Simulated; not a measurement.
# CO2 (CO2-III): the structure under pressure, part 3 of 4

The task, for CO2 (CO2-III): follow the structure under pressure.

DFT PBE, scalar-relativistic, plane waves, PAW.

### Step 4. Cell and atoms relaxed at 30 GPa

It takes the final geometry of step 3.

input.yaml

```yaml
crystal:
  lattice:
    - [2.2592699784, -2.0868771298, 0.0]
    - [2.2592699784, 2.0868771298, 0.0]
    - [0.0, 0.0, 5.8811886106]
  atoms:
    - { symbol: C, position: [0.0, 0.0, 0.0] }
    - { symbol: C, position: [0.5, 0.5, 0.5] }
    - { symbol: O, position: [0.7779419746, 0.2220580254, 0.1186825222] }
    - { symbol: O, position: [0.2220580254, 0.7779419746, 0.8813174778] }
    - { symbol: O, position: [0.7220580254, 0.2779419746, 0.6186825222] }
    - { symbol: O, position: [0.2779419746, 0.7220580254, 0.3813174778] }
scf:
  occupations: { method: fixed }
output:
  forces: true
  stress: true
  eigenvalues: true
hamiltonian:
  xc: pbe
basis:
  ecutwfc: 600
kpoints:
  mp_grid: { grid: [6, 6, 5] }
relax:
  f_tol: 0.003
  max_steps: 60
  cell: { stress_tol: 0.03, p_target: 30 }
```

Launch:

```bash
$ dft run input.yaml --threads 3 --pin off --max-ram 8192MiB --backend cpu --events-out ev --progress --plain --runs-dir out
```

The log of the run:

```text
Warning: RAYON_NUM_THREADS=3 ignored (pool sized by the plan → 3); use --threads N
Engine: dft, aarch64-unknown-linux-gnu
Pseudopotentials: kind: paw
Pseudopotential: C, paw, valence charge 4, recommended cutoff 420 eV (normal), C.paw
Pseudopotential: O, paw, valence charge 6, recommended cutoff 420 eV (normal), O.paw
Functional definition: PBE
  parameter kappa = 0.804
  parameter beta = 0.06672455060314922
  exchange = pbe_x(kappa = kappa, mu = beta*pi^2/3)
  correlation = pbe_c(beta = beta)
Crystal: 6 atoms, lattice volume = 55.457 Å³
Basis set: ecut = 600 eV, 1843 PW (Γ), exchange–correlation on 50×50×96 points (8 copies of the dense FFT grid, shifted against one another)
Bands: 22, of which v1, the nominal top of the filled ones, is band 16 counted from 1 (15 counted from 0)
Symmetry: 8 space group operations
Space group: Cmce (ITA 64), of the structure as read, at distance tolerance 3.8e-5 Å
k-points: 39 of 180
Non-local potential: C, projectors of the file, l = 0: 2, l = 1: 2, l = 2: 1
Non-local potential: O, projectors of the file, l = 0: 2, l = 1: 2, l = 2: 1
PAW form: soft (Blöchl's): semilocal exchange-correlation on the pseudo side does not see the compensation charge
PAW one-centre angular grid: C, 110 points (default); XC on 64 Gauss nodes
PAW one-centre angular grid: O, 110 points (default); XC on 64 Gauss nodes
Initial density: superposition of atomic densities (neutral atoms: chi_scale 0, normalization atom), corrected by the library's trained network
Initial wavefunctions: pseudopotential atomic-orbital guess
Functional: x = pbe(κ = 0.804, μ = 0.2195149727645171), c = pbe(β = 0.06672455060314922)
SCF iter   1: F=—  HF=-2768.355689 eV  |F-HF|=—  |Δ(HF+E_count)|=         —  Δρ=9.37e-3  dr2=3.50e-2  ethr=1.77e-3  ⟨swp⟩=4.1  Hψ=3608  notcnv=0  defer=95
preconditioner: auto → none  [insulator: Δε(μ)=5.608 eV  Ē_g=16.750 eV  n_scr=16 (ndim 8)  ℏωp=28.2 eV  f_vac=0.000  ε∞_Penn≈3.8]
SCF iter   2: F=—  HF=-2768.350393 eV  |F-HF|=—  |Δ(HF+E_count)|=   5.30e-3  Δρ=4.86e-3  dr2=9.32e-3  ethr=1.09e-4  ⟨swp⟩=2.2  Hψ=1806  notcnv=0  defer=151
SCF iter   3: F=—  HF=-2768.348639 eV  |F-HF|=—  |Δ(HF+E_count)|=   1.75e-3  Δρ=1.75e-3  dr2=6.02e-4  ethr=2.91e-5  ⟨swp⟩=2.0  Hψ=1378  notcnv=0  defer=155
SCF iter   4: F=—  HF=-2768.349127 eV  |F-HF|=—  |Δ(HF+E_count)|=   4.89e-4  Δρ=5.11e-4  dr2=3.94e-5  ethr=1.88e-6  ⟨swp⟩=2.4  Hψ=1452  notcnv=0  defer=156
SCF iter   5: F=—  HF=-2768.349150 eV  |F-HF|=—  |Δ(HF+E_count)|=   2.22e-5  Δρ=6.90e-5  dr2=1.19e-6  ethr=1.23e-7  ⟨swp⟩=2.6  Hψ=1582  notcnv=0  defer=60
SCF iter   6: F=-2768.349150 eV  HF=-2768.349150 eV  |F-HF|=2.76e-8  |Δ(HF+E_count)|=   7.80e-7  Δρ=1.26e-5  dr2=2.76e-8  ethr=3.13e-10  ⟨swp⟩=10.5  Hψ=4623  notcnv=0
SCF 1 converged in 6 iterations: F = -2768.349150 eV  dr2 = 2.76e-8
relax step   1: F+E_penalty+E_count = -2768.34915039 eV  Δ(F+E_penalty+E_count) = +0.000e0 eV  max|allowed force component| = 1.240e-3 eV/Å  Δτ_max = 0.0000 Å  P = +19.987 GPa  Ω = 55.457 Å³  (6 SCF iters, dr2 threshold 1.00e-7 eV, accepted)
Crystal: 6 atoms, lattice volume = 48.821 Å³
Basis set: ecut = 600 eV, 1611 PW (Γ), exchange–correlation on 50×50×96 points (8 copies of the dense FFT grid, shifted against one another)
Initial density: handed on by an earlier stage of this run
Initial wavefunctions: those handed on with the density
iter 1 solved again at ethr=3.74e-4 eV; its pass at ethr=3.10e-3 eV (dr2=1.20e-1 eV) is discarded
SCF iter   1: F=—  HF=-2767.271829 eV  |F-HF|=—  |Δ(HF+E_count)|=         —  Δρ=1.83e-2  dr2=1.14e-1  ethr=3.74e-4  ⟨swp⟩=1.9  Hψ=4384  notcnv=0  defer=92
preconditioner: auto → none  [insulator: Δε(μ)=5.084 eV  Ē_g=17.170 eV  n_scr=16 (ndim 8)  ℏωp=30.1 eV  f_vac=0.000  ε∞_Penn≈4.1]
SCF iter   2: F=—  HF=-2767.243066 eV  |F-HF|=—  |Δ(HF+E_count)|=   2.88e-2  Δρ=9.38e-3  dr2=1.82e-2  ethr=3.55e-4  ⟨swp⟩=2.0  Hψ=1490  notcnv=0  defer=148
SCF iter   3: F=—  HF=-2767.239752 eV  |F-HF|=—  |Δ(HF+E_count)|=   3.31e-3  Δρ=3.84e-3  dr2=4.12e-3  ethr=5.67e-5  ⟨swp⟩=2.0  Hψ=1484  notcnv=0  defer=154
SCF iter   4: F=—  HF=-2767.239235 eV  |F-HF|=—  |Δ(HF+E_count)|=   5.17e-4  Δρ=1.23e-3  dr2=2.52e-4  ethr=1.29e-5  ⟨swp⟩=2.1  Hψ=1318  notcnv=0  defer=156
SCF iter   5: F=—  HF=-2767.239303 eV  |F-HF|=—  |Δ(HF+E_count)|=   6.87e-5  Δρ=1.60e-4  dr2=4.32e-6  ethr=7.87e-7  ⟨swp⟩=2.8  Hψ=1405  notcnv=0  defer=76
SCF iter   6: F=-2767.239307 eV  HF=-2767.239307 eV  |F-HF|=6.29e-8  |Δ(HF+E_count)|=   3.62e-6  Δρ=1.59e-5  dr2=1.25e-7  ethr=1.87e-9  ⟨swp⟩=10.2  Hψ=4697  notcnv=0
SCF 2 converged in 6 iterations: F = -2767.239307 eV  dr2 = 1.25e-7
relax step   2: F+E_penalty+E_count = -2767.23930693 eV  Δ(F+E_penalty+E_count) = +1.110e0 eV  max|allowed force component| = 5.618e-2 eV/Å  Δτ_max = 0.0420 Å  P = +35.001 GPa  Ω = 48.821 Å³  energy of the carried Pulay correction = +2.479e-3 eV  (6 SCF iters, dr2 threshold 6.00e-7 eV, accepted)
Crystal: 6 atoms, lattice volume = 50.927 Å³
Basis set: ecut = 600 eV, 1675 PW (Γ), exchange–correlation on 50×50×96 points (8 copies of the dense FFT grid, shifted against one another)
iter 1 solved again at ethr=5.31e-5 eV; its pass at ethr=3.10e-3 eV (dr2=1.70e-2 eV) is discarded
SCF iter   1: F=—  HF=-2767.666471 eV  |F-HF|=—  |Δ(HF+E_count)|=         —  Δρ=6.42e-3  dr2=1.53e-2  ethr=5.31e-5  ⟨swp⟩=2.0  Hψ=4190  notcnv=0  defer=67
preconditioner: auto → none  [insulator: Δε(μ)=5.192 eV  Ē_g=16.977 eV  n_scr=16 (ndim 8)  ℏωp=29.4 eV  f_vac=0.000  ε∞_Penn≈4.0]
SCF iter   2: F=—  HF=-2767.662841 eV  |F-HF|=—  |Δ(HF+E_count)|=   3.63e-3  Δρ=3.37e-3  dr2=2.52e-3  ethr=4.77e-5  ⟨swp⟩=2.0  Hψ=1484  notcnv=0  defer=154
SCF iter   3: F=—  HF=-2767.662389 eV  |F-HF|=—  |Δ(HF+E_count)|=   4.52e-4  Δρ=1.34e-3  dr2=5.34e-4  ethr=7.88e-6  ⟨swp⟩=2.0  Hψ=1482  notcnv=0  defer=156
SCF iter   4: F=—  HF=-2767.662348 eV  |F-HF|=—  |Δ(HF+E_count)|=   4.09e-5  Δρ=5.25e-4  dr2=7.16e-5  ethr=1.67e-6  ⟨swp⟩=2.2  Hψ=1245  notcnv=0  defer=61
SCF iter   5: F=—  HF=-2767.662350 eV  |F-HF|=—  |Δ(HF+E_count)|=   2.76e-6  Δρ=9.63e-5  dr2=2.16e-6  ethr=2.24e-7  ⟨swp⟩=2.2  Hψ=1436  notcnv=0  defer=70
SCF iter   6: F=-2767.662351 eV  HF=-2767.662351 eV  |F-HF|=1.68e-8  |Δ(HF+E_count)|=   7.88e-7  Δρ=1.05e-5  dr2=5.02e-8  ethr=1.87e-9  ⟨swp⟩=9.7  Hψ=4449  notcnv=0
SCF 3 converged in 6 iterations: F = -2767.662351 eV  dr2 = 5.02e-8
relax step   3: F+E_penalty+E_count = -2767.66235123 eV  Δ(F+E_penalty+E_count) = -4.230e-1 eV  max|allowed force component| = 2.843e-2 eV/Å  Δτ_max = 0.0141 Å  P = +29.220 GPa  Ω = 50.927 Å³  energy of the carried Pulay correction = +1.659e-3 eV  (6 SCF iters, dr2 threshold 6.00e-7 eV, accepted)
Crystal: 6 atoms, lattice volume = 50.787 Å³
iter 1 solved again at ethr=5.53e-6 eV; its pass at ethr=3.10e-3 eV (dr2=1.77e-3 eV) is discarded
SCF iter   1: F=—  HF=-2767.633940 eV  |F-HF|=—  |Δ(HF+E_count)|=         —  Δρ=2.27e-3  dr2=1.82e-3  ethr=5.53e-6  ⟨swp⟩=2.6  Hψ=3746  notcnv=0  defer=156
preconditioner: auto → none  [insulator: Δε(μ)=5.318 eV  Ē_g=17.102 eV  n_scr=16 (ndim 8)  ℏωp=29.5 eV  f_vac=0.000  ε∞_Penn≈4.0]
SCF iter   2: F=—  HF=-2767.633206 eV  |F-HF|=—  |Δ(HF+E_count)|=   7.34e-4  Δρ=5.81e-4  dr2=7.00e-5  ethr=5.53e-6  ⟨swp⟩=2.0  Hψ=1482  notcnv=0  defer=156
SCF iter   3: F=—  HF=-2767.633201 eV  |F-HF|=—  |Δ(HF+E_count)|=   5.54e-6  Δρ=1.89e-4  dr2=8.45e-6  ethr=2.19e-7  ⟨swp⟩=2.1  Hψ=1392  notcnv=0  defer=61
SCF iter   4: F=—  HF=-2767.633203 eV  |F-HF|=—  |Δ(HF+E_count)|=   2.23e-6  Δρ=1.30e-4  dr2=5.26e-6  ethr=2.64e-8  ⟨swp⟩=2.0  Hψ=1407  notcnv=0  defer=61
SCF iter   5: F=-2767.633202 eV  HF=-2767.633202 eV  |F-HF|=2.13e-8  |Δ(HF+E_count)|=   9.76e-7  Δρ=1.45e-5  dr2=4.75e-8  ethr=1.87e-9  ⟨swp⟩=7.7  Hψ=4688  notcnv=0
SCF 4 converged in 5 iterations: F = -2767.633202 eV  dr2 = 4.75e-8
relax step   4: F+E_penalty+E_count = -2767.63320196 eV  Δ(F+E_penalty+E_count) = +2.915e-2 eV  max|allowed force component| = 3.538e-1 eV/Å  Δτ_max = 0.0031 Å  P = +31.668 GPa  Ω = 50.787 Å³  energy of the carried Pulay correction = +1.712e-3 eV  (5 SCF iters, dr2 threshold 6.00e-7 eV, rejected (line search))
Crystal: 6 atoms, lattice volume = 50.797 Å³
iter 1 solved again at ethr=3.48e-6 eV; its pass at ethr=3.10e-3 eV (dr2=1.11e-3 eV) is discarded
SCF iter   1: F=—  HF=-2767.639006 eV  |F-HF|=—  |Δ(HF+E_count)|=         —  Δρ=1.91e-3  dr2=1.23e-3  ethr=3.48e-6  ⟨swp⟩=2.7  Hψ=3786  notcnv=0  defer=156
preconditioner: auto → none  [insulator: Δε(μ)=5.220 eV  Ē_g=17.012 eV  n_scr=16 (ndim 8)  ℏωp=29.5 eV  f_vac=0.000  ε∞_Penn≈4.0]
SCF iter   2: F=—  HF=-2767.638522 eV  |F-HF|=—  |Δ(HF+E_count)|=   4.85e-4  Δρ=5.09e-4  dr2=4.39e-5  ethr=3.48e-6  ⟨swp⟩=2.0  Hψ=1479  notcnv=0  defer=156
SCF iter   3: F=—  HF=-2767.638525 eV  |F-HF|=—  |Δ(HF+E_count)|=   3.61e-6  Δρ=1.54e-4  dr2=2.84e-6  ethr=1.37e-7  ⟨swp⟩=2.0  Hψ=1408  notcnv=0  defer=61
SCF iter   4: F=—  HF=-2767.638526 eV  |F-HF|=—  |Δ(HF+E_count)|=   6.92e-7  Δρ=6.70e-5  dr2=1.78e-6  ethr=8.87e-9  ⟨swp⟩=2.0  Hψ=1413  notcnv=0  defer=61
SCF iter   5: F=—  HF=-2767.638525 eV  |F-HF|=—  |Δ(HF+E_count)|=   4.36e-7  Δρ=1.13e-5  dr2=3.66e-8  ethr=5.55e-9  ⟨swp⟩=2.0  Hψ=1397  notcnv=0  defer=61
SCF iter   6: F=—  HF=-2767.638525 eV  |F-HF|=—  |Δ(HF+E_count)|=   5.95e-9  Δρ=2.37e-6  dr2=6.26e-10  ethr=1.14e-10  ⟨swp⟩=2.0  Hψ=1386  notcnv=0  defer=61
SCF iter   7: F=-2767.638525 eV  HF=-2767.638525 eV  |F-HF|=4.55e-13  |Δ(HF+E_count)|=  4.53e-10  Δρ=2.68e-7  dr2=1.30e-11  ethr=1.00e-12  ⟨swp⟩=9.8  Hψ=5761  notcnv=0
SCF 5 converged in 7 iterations: F = -2767.638525 eV  dr2 = 1.30e-11
relax step   5: F+E_penalty+E_count = -2767.63852540 eV  Δ(F+E_penalty+E_count) = +2.383e-2 eV  max|allowed force component| = 3.011e-3 eV/Å  Δτ_max = 0.0005 Å  P = +29.722 GPa  Ω = 50.797 Å³  energy of the carried Pulay correction = +1.708e-3 eV  (7 SCF iters, accepted)
Crystal: 6 atoms, lattice volume = 50.675 Å³
iter 1 solved again at ethr=1.82e-7 eV; its pass at ethr=3.10e-3 eV (dr2=5.83e-5 eV) is discarded
SCF iter   1: F=—  HF=-2767.615955 eV  |F-HF|=—  |Δ(HF+E_count)|=         —  Δρ=3.68e-4  dr2=4.69e-5  ethr=1.82e-7  ⟨swp⟩=3.0  Hψ=4116  notcnv=0  defer=156
preconditioner: auto → none  [insulator: Δε(μ)=5.217 eV  Ē_g=17.020 eV  n_scr=16 (ndim 8)  ℏωp=29.5 eV  f_vac=0.000  ε∞_Penn≈4.0]
SCF iter   2: F=—  HF=-2767.615951 eV  |F-HF|=—  |Δ(HF+E_count)|=   4.03e-6  Δρ=1.83e-4  dr2=6.83e-6  ethr=1.47e-7  ⟨swp⟩=2.0  Hψ=1404  notcnv=0  defer=156
SCF iter   3: F=—  HF=-2767.615950 eV  |F-HF|=—  |Δ(HF+E_count)|=   6.35e-7  Δρ=7.97e-5  dr2=2.08e-6  ethr=2.13e-8  ⟨swp⟩=2.0  Hψ=1384  notcnv=0  defer=156
SCF iter   4: F=-2767.615950 eV  HF=-2767.615950 eV  |F-HF|=2.21e-8  |Δ(HF+E_count)|=   2.10e-7  Δρ=2.43e-5  dr2=7.55e-8  ethr=1.11e-9  ⟨swp⟩=6.9  Hψ=4766  notcnv=0
SCF 6 converged in 4 iterations: F = -2767.615950 eV  dr2 = 7.55e-8
relax step   6: F+E_penalty+E_count = -2767.61595003 eV  Δ(F+E_penalty+E_count) = +2.258e-2 eV  max|allowed force component| = 4.835e-3 eV/Å  Δτ_max = 0.0007 Å  P = +30.036 GPa  Ω = 50.675 Å³  energy of the carried Pulay correction = +1.755e-3 eV  (4 SCF iters, dr2 threshold 3.56e-7 eV, accepted)
Crystal: 6 atoms, lattice volume = 50.676 Å³
iter 1 solved again at ethr=1.11e-7 eV; its pass at ethr=3.10e-3 eV (dr2=3.57e-5 eV) is discarded
SCF iter   1: F=—  HF=-2767.616110 eV  |F-HF|=—  |Δ(HF+E_count)|=         —  Δρ=4.75e-4  dr2=4.27e-5  ethr=1.11e-7  ⟨swp⟩=3.0  Hψ=4379  notcnv=0  defer=154
preconditioner: auto → none  [insulator: Δε(μ)=5.231 eV  Ē_g=17.016 eV  n_scr=16 (ndim 8)  ℏωp=29.5 eV  f_vac=0.000  ε∞_Penn≈4.0]
SCF iter   2: F=—  HF=-2767.616116 eV  |F-HF|=—  |Δ(HF+E_count)|=   5.88e-6  Δρ=2.23e-4  dr2=7.35e-6  ethr=1.11e-7  ⟨swp⟩=2.1  Hψ=1388  notcnv=0  defer=154
SCF iter   3: F=—  HF=-2767.616118 eV  |F-HF|=—  |Δ(HF+E_count)|=   1.81e-6  Δρ=5.71e-5  dr2=8.97e-7  ethr=2.30e-8  ⟨swp⟩=2.3  Hψ=1432  notcnv=0  defer=154
SCF iter   4: F=—  HF=-2767.616118 eV  |F-HF|=—  |Δ(HF+E_count)|=   8.34e-8  Δρ=2.52e-5  dr2=2.13e-7  ethr=2.80e-9  ⟨swp⟩=2.0  Hψ=1404  notcnv=0  defer=154
SCF iter   5: F=-2767.616118 eV  HF=-2767.616118 eV  |F-HF|=7.30e-9  |Δ(HF+E_count)|=   4.02e-8  Δρ=6.60e-6  dr2=1.19e-8  ethr=1.25e-10  ⟨swp⟩=7.0  Hψ=4747  notcnv=0
SCF 7 converged in 5 iterations: F = -2767.616118 eV  dr2 = 1.19e-8
relax step   7: F+E_penalty+E_count = -2767.61611805 eV  Δ(F+E_penalty+E_count) = -1.680e-4 eV  max|allowed force component| = 1.072e-3 eV/Å  Δτ_max = 0.0009 Å  P = +29.997 GPa  Ω = 50.676 Å³  energy of the carried Pulay correction = +1.755e-3 eV  (5 SCF iters, dr2 threshold 4.00e-8 eV, accepted)
Basis set: ecut = 600 eV, 1675 PW (Γ), exchange–correlation on 48×48×96 points (8 copies of the dense FFT grid, shifted against one another)
Initial wavefunctions: pseudopotential atomic-orbital guess (no wavefunctions were taken with the density)
iter 1 solved again at ethr=3.37e-8 eV; its pass at ethr=3.10e-3 eV (dr2=1.08e-5 eV) is discarded
SCF iter   1: F=—  HF=-2767.614645 eV  |F-HF|=—  |Δ(HF+E_count)|=         —  Δρ=1.70e-4  dr2=1.12e-6  ethr=3.37e-8  ⟨swp⟩=4.1  Hψ=6248  notcnv=0  defer=149
preconditioner: auto → none  [insulator: Δε(μ)=5.232 eV  Ē_g=17.021 eV  n_scr=16 (ndim 8)  ℏωp=29.5 eV  f_vac=0.000  ε∞_Penn≈4.0]
SCF iter   2: F=—  HF=-2767.614497 eV  |F-HF|=—  |Δ(HF+E_count)|=   1.48e-4  Δρ=8.59e-5  dr2=2.98e-7  ethr=3.49e-9  ⟨swp⟩=2.8  Hψ=1549  notcnv=0  defer=106
SCF iter   3: F=—  HF=-2767.614498 eV  |F-HF|=—  |Δ(HF+E_count)|=   1.46e-6  Δρ=2.17e-5  dr2=1.78e-7  ethr=9.32e-10  ⟨swp⟩=2.0  Hψ=1421  notcnv=0  defer=106
SCF iter   4: F=—  HF=-2767.614498 eV  |F-HF|=—  |Δ(HF+E_count)|=   3.98e-8  Δρ=2.08e-6  dr2=3.94e-10  ethr=5.55e-10  ⟨swp⟩=2.1  Hψ=1335  notcnv=0  defer=106
SCF iter   5: F=—  HF=-2767.614498 eV  |F-HF|=—  |Δ(HF+E_count)|=   1.07e-9  Δρ=7.25e-7  dr2=5.59e-11  ethr=1.23e-12  ⟨swp⟩=2.6  Hψ=1462  notcnv=0  defer=106
SCF iter   6: F=-2767.614498 eV  HF=-2767.614498 eV  |F-HF|=0.00e0  |Δ(HF+E_count)|=  5.37e-11  Δρ=9.64e-8  dr2=1.79e-12  ethr=1.00e-12  ⟨swp⟩=11.9  Hψ=5127  notcnv=0
SCF 8 converged in 6 iterations: F = -2767.614498 eV  dr2 = 1.79e-12
relax step   8: F+E_penalty+E_count = -2767.61449805 eV  Δ(F+E_penalty+E_count) = +1.620e-3 eV  max|allowed force component| = 9.222e-4 eV/Å  Δτ_max = 0.0000 Å  P = +29.994 GPa  Ω = 50.676 Å³  stress off target by 2.44e-2 GPa  SCF on the basis re-selected at this cell (its energy is not comparable with the rows above)  (6 SCF iters)
basis re-selected at this cell: Δ(F+E_penalty+E_count) = +1.620e-3 eV, ΔP = -0.003 GPa vs the last step (what re-selecting the basis moved, of the pressure what is left beyond the Pulay correction that the steps carried, after the strain that the cell walked since its last selection, with what the two solves' SCF thresholds leave and, on support functions, any second-order correction that the steps lacked; it is no measure of the basis error at this ecutwfc). The dense FFT grid was sized anew with the basis: this SCF ran on 24×24×48 points, the steps before it on 25×25×48, so part of this shift can come from that change (see relax.cell in the input reference). This SCF's stress stands 2.44e-2 GPa from its target on what of the cell is left free (relax.cell.stress_tol is 3.00e-2 GPa) and its largest allowed force component is 9.22e-4 eV/Å (relax.f_tol is 3.00e-3 eV/Å): within both
SCF converged after 6 iterations
Free energy (F): -2767.614498 eV
Harris-Foulkes:  -2767.614498 eV  (|F-HF|=0.00e0)
Internal energy: -2767.614498 eV  (E = F + TS)
E sigma→0 (E₀):  -2767.614498 eV
Fermi energy:    3.889986 eV
--- Per-component energies (eV) ---
  E_band       = -140.904568
  E_kinetic    = 884.840523
  E_local      = -1691.712175  (includes V_loc(G=0)·N_el)
  E_nonlocal   = 252.755793
  E_hartree    = 531.310441
  E_xc         = -386.819099
  E_vxc        = -489.518631  (∫ρ·V_xc dr)
  E_paw        = -833.723811  (= ΣΔE_a)
  E_vpaw       = -159.893382  (= ΣTr[D̂ρ^β])
  E_aug_tail   = 0.002467  (compensation charges beyond the density's cutoff)
  E_ewald      = -1524.268638
  E_smearing   = -0.000000  (= −TS)
  E_closure    = 0.000000  (closes the sum)
  Σ components = -2767.614498   (vs F -2767.614498, Δ=0.00e0)
--- Forces (eV/Å), atoms counted from 1 ---
  atom   1  C     -0.00000000     0.00000000    -0.00000000
  atom   2  C      0.00000000     0.00000000     0.00000000
  atom   3  O     -0.00000000     0.00031986     0.00092219
  atom   4  O      0.00000000    -0.00031986    -0.00092219
  atom   5  O      0.00000000    -0.00031986     0.00092219
  atom   6  O     -0.00000000     0.00031986    -0.00092219
  max |Σ_I F_I| component: 4.16e-17 eV/Å
--- Stress (GPa, compression-positive) ---
       29.975556       0.000000       0.000000
        0.000000      29.999166       0.000000
        0.000000       0.000000      30.007983
  P = ⅓ Tr σ = 29.9942 GPa (299.942 kbar)
--- Band table (eV; the first three rows and the last of 39) ---
  k-point 0: bands = ["-18.5899", "-17.7865", "-16.6687", "-16.1771", "-3.4438", "-2.2004", "-2.0706", "-0.9490", "0.5128", "0.6531", "0.6744", "0.8663", "1.5500", "1.5830", "2.3208", "2.6034", "9.1215", "10.1622", "10.5533", "11.4785", "12.8231", "14.7771"]
  k-point 1: bands = ["-18.5324", "-17.8984", "-16.5862", "-16.2045", "-3.3634", "-2.3914", "-1.9188", "-0.8924", "0.4836", "0.5333", "0.5956", "0.8043", "1.6448", "1.7009", "2.3116", "2.5097", "9.2564", "10.3633", "10.4098", "11.8164", "12.5517", "14.4067"]
  k-point 2: bands = ["-18.3698", "-18.1355", "-16.4263", "-16.2884", "-3.1275", "-2.7711", "-1.5162", "-1.0525", "0.3267", "0.4478", "0.5941", "0.6908", "1.8894", "1.9674", "2.1644", "2.2684", "9.6076", "10.0452", "10.9847", "11.8384", "12.6157", "13.5637"]
  k-point 38: bands = ["-17.2092", "-17.1080", "-16.7081", "-16.6877", "-3.7027", "-3.4282", "-3.1739", "-2.7950", "-1.3464", "-1.1871", "-0.5726", "-0.5128", "1.7248", "2.2192", "2.6314", "3.2546", "11.7301", "12.5505", "13.1363", "13.2503", "15.4223", "16.3127"]
--- Relaxed structure (7 steps of the walk, 6 accepted, 1 SCFs on fresh bases) ---
  F+E_penalty+E_count = -2767.61449805 eV   max|allowed force component| = 9.222e-4 eV/Å   (the final SCF, on the basis selected at the relaxed cell)
  cell:  # Å, volume = 50.6760 Å³
    - [2.175282771523936, -2.026095801207277, 7.47999863433333e-18]
    - [2.175282771523936, 2.026095801207277, 7.4799986343333e-18]
    - [1.947145900938274e-17, -4.254810141511354e-32, 5.749052169536954]
  atoms:
    - { symbol: C, position: [-2.7708442936185345e-19, 2.7708442936185345e-19, -1.1982805836993575e-19] }
    - { symbol: C, position: [0.5, 0.5, 0.49999999999999994] }
    - { symbol: O, position: [0.7719400524502825, 0.22805994754971748, 0.12115873857126286] }
    - { symbol: O, position: [0.22805994754971748, 0.7719400524502825, 0.8788412614287374] }
    - { symbol: O, position: [0.7280599475497176, 0.27194005245028247, 0.6211587385712629] }
    - { symbol: O, position: [0.27194005245028247, 0.7280599475497176, 0.378841261428737] }
```

Wall time 14 s (3 threads of Arm Neoverse V1, shared host); peak memory 0.39 GiB.

Step by step:

```
step  E - E(step 1) (eV/cell)  largest force component (eV/Å)  pressure (GPa)  volume (Å³)
   1                   0.0000                          0.0012           19.99        55.46
   2                   1.1098                          0.0562           35.00        48.82
   3                   0.6868                          0.0284           29.22        50.93
   4                   0.7159                          0.3538           31.67        50.79
   5                   0.7106                          0.0030           29.72        50.80
   6                   0.7332                          0.0048           30.04        50.68
   7                   0.7330                          0.0011           30.00        50.68
   8                   0.7347                          0.0009           29.99        50.68
```

Step 1 is the start. Step 8 repeats the geometry before it on a plane-wave basis chosen anew for that cell, so its energy need not be comparable with the rows above. Step 4 was tried and not accepted.

Lengths and angles in the start's conventional setting:

«Before» is this run's own start.

|  | before | after | change |
| --- | --- | --- | --- |
| a (Å) | 4.519 | 4.351 | -3.7 % |
| b (Å) | 4.174 | 4.052 | -2.9 % |
| c (Å) | 5.881 | 5.749 | -2.2 % |
| volume (Å³/atom) | 9.24 | 8.45 | -8.6 % |
| shortest distance (Å) | 1.160 | 1.157 | -0.3 % |
| space group (0.01 Å) | Cmce | Cmce | same |

Forces and stress were held to the start's 8 operations: a distortion of lower symmetry was not tested.

(Continued in part 4 of 4.)
